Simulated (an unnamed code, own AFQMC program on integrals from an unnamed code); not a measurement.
# TiGe (singlet): quantum Monte Carlo beside coupled cluster at distance Ti1–Ge2 = 2.262 Å, def2-SVP, part 2 of 2

unnamed code, Gaussian basis, and an in-house AFQMC program on its integrals; all values are calculated; def2-SVP, frozen cores. Earlier steps stand in the parts before.

**13. Phaseless AFQMC, CISD trial on UHF**

It reads the integrals that the CCSD(T) run on this determinant wrote.

Command:

```bash
> afqmc ham --method phaseless --trial cisd --walkers 60 --populations 1 --least-time 40 --time-step 0.005 --steps-per-block 50 --equilibration-blocks 40 --max-blocks 300 --target-error 0.00034 --factor-cut 1e-05 --start spin_pure --seed 7901 --release-times 0.24,0.6,1.2,2,3,4.2 --release-step 0.04 --release-every 4 --taylor-order 6
```

What it wrote:

```text
orbitals 40  electrons 4 4  factors 363 of 666
reference energy -2923.34183930 Eh
CCSD correlation -0.12023453 Eh in 24 cycles, weight of the determinant in the CISD state 0.7026
energy of the start -2923.410239 Eh
 block  time / (1/Eh)  mean weight  energy / Eh
     1     0.250  1.0013  -2923.429099
     2     0.500  1.0013  -2923.445541
     3     0.750  1.0003  -2923.453580
     4     1.000  1.0013  -2923.461619
     5     1.250  1.0006  -2923.470810
     6     1.500  1.0000  -2923.469111
     7     1.750  1.0003  -2923.473300
     8     2.000  0.9998  -2923.467735
     9     2.250  0.9995  -2923.471946
    10     2.500  1.0004  -2923.475972
    17     4.250  1.0013  -2923.487207
    25     6.250  0.9976  -2923.494457
    33     8.250  1.0003  -2923.484223
    41    10.250  1.0023  -2923.489702
    49    12.250  0.9991  -2923.472268
    57    14.250  0.9991  -2923.475094
    65    16.250  0.9983  -2923.490966
    73    18.250  0.9982  -2923.481521
    81    20.250  0.9987  -2923.466292
    89    22.250  1.0007  -2923.476254
    97    24.250  1.0014  -2923.482400
   105    26.250  0.9984  -2923.476178
   113    28.250  1.0007  -2923.482588
   121    30.250  0.9987  -2923.473575
   129    32.250  0.9977  -2923.480301
   137    34.250  1.0009  -2923.495041
   145    36.250  1.0025  -2923.478109
   153    38.250  1.0000  -2923.475708
   161    40.250  1.0022  -2923.469120
   169    42.250  1.0005  -2923.489297
   177    44.250  1.0014  -2923.485982
   185    46.250  0.9833  -2923.491893
   193    48.250  0.9995  -2923.475067
   201    50.250  0.9993  -2923.492926
   209    52.250  1.0003  -2923.474325
   217    54.250  0.9985  -2923.493592
   225    56.250  0.9999  -2923.485679
   233    58.250  0.9977  -2923.472820
   241    60.250  0.9997  -2923.474274
   249    62.250  1.0011  -2923.471175
   257    64.250  1.0009  -2923.485249
   265    66.250  1.0016  -2923.476988
   273    68.250  0.9987  -2923.480752
   281    70.250  0.9999  -2923.477301
   289    72.250  1.0002  -2923.490801
   297    74.250  0.9995  -2923.494010
   305    76.250  0.9988  -2923.474954
   313    78.250  1.0005  -2923.480527
   321    80.250  0.9993  -2923.482781
   329    82.250  0.9980  -2923.485077
   337    84.250  1.0002  -2923.477621
blocks merged  error / Eh  count
     1  0.000569  300
     2  0.000655  150
     4  0.000821  75
     8  0.001002  37
    16  0.000971  18
    32  0.000904  9
released: time / (1/Eh)  energy / Eh  error  mean overlap
  0.24  -2923.480492  0.001177  1.0025
  0.60  -2923.482510  0.001305  1.0099
  1.20  -2923.486149  0.001408  1.0096
  2.00  -2923.484875  0.002120  1.0234
  3.00  -2923.485658  0.003028  1.0421
  4.20  -2923.482365  0.003698  1.1122
energy -2923.480706 +/- 0.001002 Eh
```

Energy -79551.9627 ± 0.0273 eV. Caveats: constraint bias not in the error; error above the target; large difference.

**14. Phaseless AFQMC, single-determinant trial on UHF**

It reads the integrals that the CCSD(T) run on this determinant wrote.

Command:

```bash
> afqmc ham --method phaseless --trial hf --walkers 120 --populations 1 --least-time 40 --time-step 0.005 --steps-per-block 20 --equilibration-blocks 160 --max-blocks 600 --target-error 0.00102 --factor-cut 1e-05 --start spin_pure --seed 1529 --taylor-order 6
```

What it wrote:

```text
orbitals 40  electrons 4 4  factors 363 of 666
reference energy -2923.34183930 Eh
CCSD correlation -0.12023453 Eh in 24 cycles, weight of the determinant in the CISD state 0.7026
energy of the start -2923.362341 Eh
 block  time / (1/Eh)  mean weight  energy / Eh
     1     0.100  1.0003  -2923.381829
     2     0.200  1.0012  -2923.398810
     3     0.300  1.0005  -2923.408609
     4     0.400  1.0013  -2923.419228
     5     0.500  1.0002  -2923.428979
     6     0.600  1.0017  -2923.437779
     7     0.700  0.9999  -2923.448078
     8     0.800  0.9999  -2923.455525
     9     0.900  1.0021  -2923.466265
    10     1.000  0.9997  -2923.470288
    20     2.000  0.9996  -2923.477300
    39     3.900  1.0012  -2923.490001
    58     5.800  1.0007  -2923.477438
    77     7.700  1.0009  -2923.496287
    96     9.600  1.0003  -2923.481030
   115    11.500  0.9997  -2923.471859
   134    13.400  1.0016  -2923.481237
   153    15.300  1.0006  -2923.476677
   172    17.200  1.0004  -2923.476930
   191    19.100  1.0001  -2923.458449
   210    21.000  1.0020  -2923.485049
   229    22.900  1.0011  -2923.482084
   248    24.800  0.9985  -2923.505016
   267    26.700  1.0021  -2923.472544
   286    28.600  1.0000  -2923.496018
   305    30.500  0.9996  -2923.483299
   324    32.400  0.9998  -2923.476526
   343    34.300  0.9994  -2923.493254
   362    36.200  0.9992  -2923.490979
   381    38.100  1.0005  -2923.489834
   400    40.000  1.0006  -2923.502711
   419    41.900  1.0017  -2923.491171
   438    43.800  1.0006  -2923.468639
   457    45.700  0.9975  -2923.487626
   476    47.600  1.0004  -2923.480405
   495    49.500  1.0011  -2923.469827
   514    51.400  1.0025  -2923.483783
   533    53.300  1.0006  -2923.495761
   552    55.200  1.0003  -2923.474523
   571    57.100  1.0013  -2923.477960
   590    59.000  0.9975  -2923.495129
   609    60.900  0.9997  -2923.463318
   628    62.800  0.9997  -2923.467233
   647    64.700  0.9993  -2923.469234
   666    66.600  0.9982  -2923.469249
   685    68.500  1.0009  -2923.492014
   704    70.400  1.0003  -2923.487011
   723    72.300  1.0007  -2923.508675
   742    74.200  0.9990  -2923.492246
blocks merged  error / Eh  count
     1  0.000483  600
     2  0.000646  300
     4  0.000855  150
     8  0.001096  75
    16  0.001393  37
    32  0.001765  18
    64  0.001555  9
energy -2923.483060 +/- 0.001765 Eh
```

Energy -79552.0267 ± 0.0480 eV. The run doesn't count as converged. Caveats: constraint bias not in the error; error not settled; error above the target; large difference.

**15. AFQMC on the ladder**

On the UHF determinant, counted from CCSD(T) (a yardstick, not exact):

| level | energy (eV) | from CCSD(T) (kJ/mol) | statistical error (kJ/mol) |
| --- | --- | --- | --- |
| HF | -79548.1839 | +337.9 |  |
| MP2 | -79550.3889 | +125.1 |  |
| CCSD | -79551.4557 | +22.2 |  |
| CCSD(T) | -79551.6858 | 0.0 |  |
| Phaseless AFQMC, CISD trial, step 0.005, 60 walkers | -79551.9627 | -26.7 | 2.6 |

The functionals' totals stand on their own zeros and serve differences with other points: PBE -79604.872 eV; r2SCAN -79618.313 eV; PBE0 -79606.600 eV; B3LYP -79620.895 eV; wB97M-V -79614.367 eV; B2PLYP -79600.642 eV.

**16. What came out**

What follows sums up all 2 parts.

| quantity | value |
| --- | --- |
| Phaseless AFQMC, CISD trial on UHF from CCSD(T) | -26.7 ± 2.6 kJ/mol |

What this shows: On UHF the phaseless walk with the CISD trial lies -26.7 kJ/mol from CCSD(T), 10 times its error bar. Error bars are statistical and leave out the constraint, the time step and what remains of the start.
